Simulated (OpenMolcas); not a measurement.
# doublet BNH3ClO+ at 6 levels

Aim: a comparison of 6 runs (UB3LYP/6-31G*, UB3LYP/def2-SVPD, UBHLYP/def2-SVPD, UBLYP/def2-SVPD, UM06-2X/def2-SVPD, UM06-L/def2-SVPD) of doublet BNH3ClO+. 

The results are computed with OpenMolcas 26.06.

**1. The molecule**

BNH3ClO+ has 7 atoms, charge +1, and is taken as a doublet. SMILES of the parent species: `NB(O)Cl`. Geometry: relaxed at PBE0-D4/def2-TZVP. This is one conformer, not always the lowest. That shape belongs to the parent species and isn't relaxed for this state.

Bond lengths: N1–B2 1.393 Å, B2–O3 1.360 Å, B2–Cl4 1.788 Å, N1–H5 1.002 Å, N1–H6 1.005 Å, O3–H7 0.959 Å. Angles: N1–B2–O3 120.7°, N1–B2–Cl4 119.3°, O3–B2–Cl4 120.0°, B2–N1–H5 122.9°, B2–N1–H6 121.7°, B2–O3–H7 113.0°, H5–N1–H6 115.4°.

**2. The energy at UB3LYP/6-31G(d) (spherical functions) (run 1)**

File mol.xyz:

```xyz
7

N     -0.520100     0.976200    -0.014400
B      0.060900    -0.288100    -0.083300
O      1.097000    -0.622600     0.732400
Cl    -0.570000    -1.477100    -1.260400
H     -1.284200     1.257300    -0.599100
H     -0.194300     1.671700     0.633400
H      1.410800    -1.517400     0.591500
```

File job.input:

```
&GATEWAY
 BasLib = $CurrDir
 Coord = mol.xyz
 Basis = 6-31Gs
 Group = NoSym

&SEWARD
 GridInput
 Grid=UltraFine
 End of Grid

&SCF
 UHF
 Charge = 1
 Spin = 2
 KSDFT = B3LYP
 Thresholds = 1e-10 1e-07 1e-07 1e-05
 PrOrbitals = 1 2
```

The basis set 6-31G* is read from a file made from the Basis Set Exchange's data (not shown).

On the command line:

```sh
$ export MOLCAS_MEM=1860
$ pymolcas job.input > job.log
```

The program printed:

```text
--- Start Module: gateway ---
[...]
--- Stop Module: gateway /rc=_RC_ALL_IS_WELL_ ---
--- Start Module: seward ---
[...]
      Basis functions           66
--- Stop Module: seward /rc=_RC_ALL_IS_WELL_ ---
[...]
--- Start Module: scf ---
[...]
       Convergence after  22 Iterations
[...]
::    Total KS-DFT energy                            -616.5861092987
[...]
      Total spin, S                                     0.5041610390
[...]
      Total electronic charge=   39.000000
      Total            charge=    1.000000
[...]
      Dipole Moment (debye):
      Origin of the operator (angstrom)=   -0.1148   -0.6290   -0.4158
                   X= -7.4343E-01               Y=  4.2793E+00               Z=  1.3882E+00           Total=  4.5599E+00
      Center of Charge (angstrom)
[...]
--- Stop Module: scf /rc=_RC_ALL_IS_WELL_ ---
[...]
```

It took 45 s on 1 thread of Intel Xeon Platinum 8259CL at 2.50GHz (Skylake/Cascade Lake), shared host; peak memory 0.41 GiB.

**3. A single-point energy at UB3LYP/def2-SVPD (run 2)**

File calc.input:

```
>>> EXPORT MOLCAS_PRINT=2

&GATEWAY
 BASLIB = $CurrDir
 COORD
 7
 angstrom
 N       -0.520100       0.976200      -0.014400
 B        0.060900      -0.288100      -0.083300
 O        1.097000      -0.622600       0.732400
 Cl      -0.570000      -1.477100      -1.260400
 H       -1.284200       1.257300      -0.599100
 H       -0.194300       1.671700       0.633400
 H        1.410800      -1.517400       0.591500
 BASIS = def2-SVPD
 GROUP = NoSym

&SEWARD
 GRIDINPUT
 Grid=UltraFine
 End of Grid

&SCF
 UHF
 CHARGE = 1
 SPIN = 2
 KSDFT = B3LYP
 THRESHOLDS = 1e-10 1e-07 1e-07 1e-05
 PRORBITALS = 0
```

The basis set def2-SVPD is read from a file made from the Basis Set Exchange's data (not shown).

On the command line:

```sh
$ export MOLCAS_MEM=1860
$ pymolcas calc.input > calc.log
```

The program printed:

```text
--- Start Module: gateway ---
[...]
--- Stop Module: gateway /rc=_RC_ALL_IS_WELL_ ---
--- Start Module: seward ---
[...]
      Basis functions          114
--- Stop Module: seward /rc=_RC_ALL_IS_WELL_ ---
[...]
--- Start Module: scf ---
[...]
       Convergence after  25 Iterations
[...]
::    Total KS-DFT energy                            -616.3767058730
[...]
      Total spin, S                                     0.5043934069
[...]
      Total electronic charge=   39.000000
      Total            charge=    1.000000
[...]
      Dipole Moment (debye):
      Origin of the operator (angstrom)=   -0.1148   -0.6290   -0.4158
                   X= -8.9997E-01               Y=  4.0567E+00               Z=  1.1316E+00           Total=  4.3067E+00
      Center of Charge (angstrom)
[...]
--- Stop Module: scf /rc=_RC_ALL_IS_WELL_ ---
[...]
```

Wall time 2.1 min (1 thread of Intel Xeon Platinum 8259CL at 2.50GHz (Skylake/Cascade Lake), shared host); peak memory 0.69 GiB.

Runs 3 to 5 aren't shown in full; the table further down has their settings and results.

**4. A single-point energy at UM06-L/def2-SVPD (run 6)**

File struct.xyz:

```xyz
7

N     -0.520100     0.976200    -0.014400
B      0.060900    -0.288100    -0.083300
O      1.097000    -0.622600     0.732400
Cl    -0.570000    -1.477100    -1.260400
H     -1.284200     1.257300    -0.599100
H     -0.194300     1.671700     0.633400
H      1.410800    -1.517400     0.591500
```

File calc.input:

```
&GATEWAY
BASLIB=$CurrDir
COORD=struct.xyz
BASIS=def2-SVPD
GROUP=NoSym
&SEWARD
GRIDINPUT
Grid=UltraFine
End of Grid
&SCF
UHF
CHARGE=1
SPIN=2
KSDFT=M06L
THRESHOLDS=1e-10 1e-07 1e-07 1e-05
PRORBITALS=1 2
```

The basis set def2-SVPD is read from a file made from the Basis Set Exchange's data (not shown).

On the command line:

```sh
$ export MOLCAS_MEM=1860
$ pymolcas calc.input > calc.log
```

The program printed:

```text
--- Start Module: gateway ---
[...]
--- Stop Module: gateway /rc=_RC_ALL_IS_WELL_ ---
--- Start Module: seward ---
[...]
      Basis functions          114
--- Stop Module: seward /rc=_RC_ALL_IS_WELL_ ---
[...]
--- Start Module: scf ---
[...]
       Convergence after  22 Iterations
[...]
::    Total KS-DFT energy                            -616.3445016147
[...]
      Total spin, S                                     0.5036992223
[...]
      Total electronic charge=   39.000000
      Total            charge=    1.000000
[...]
      Dipole Moment (debye):
      Origin of the operator (angstrom)=   -0.1148   -0.6290   -0.4158
                   X= -7.1453E-01               Y=  4.1493E+00               Z=  1.3520E+00           Total=  4.4221E+00
      Center of Charge (angstrom)
[...]
--- Stop Module: scf /rc=_RC_ALL_IS_WELL_ ---
[...]
```

It took 2.6 min on 1 thread of Intel Xeon Platinum 8259CL at 2.50GHz (Skylake/Cascade Lake), shared host; peak memory 0.69 GiB.

**5. All runs side by side**

```
run                                level  energy (Eh)  HOMO energy (eV)  LUMO energy (eV)   ⟨S²⟩  wall time
  1  UB3LYP/6-31G* (spherical functions)  -616.586109            -14.50            -12.92  0.758       45 s
  2                     UB3LYP/def2-SVPD  -616.376706            -14.72            -13.11  0.759    2.1 min
  3                     UBHLYP/def2-SVPD  -616.275352            -15.87            -11.68  0.761    1.9 min
  4                      UBLYP/def2-SVPD  -616.322053            -13.63            -13.55  0.754    3.1 min
  5                    UM06-2X/def2-SVPD  -616.270437            -16.00            -11.89  0.761    2.9 min
  6                     UM06-L/def2-SVPD  -616.344502            -13.85            -13.61  0.757    2.6 min
```

**6. What came out**

| quantity | value |
| --- | --- |
| run 6: total energy | -616.34450 Eh |
| run 6: HOMO energy (highest over α and β) | -13.85 eV |
| run 6: LUMO energy (lowest over α and β) | -13.61 eV |
| run 6: ⟨S²⟩ | 0.757 |

**Reading.** Totals of different functionals can't be ranked against each other. All runs together took 13 min, the longest 3.1 min.
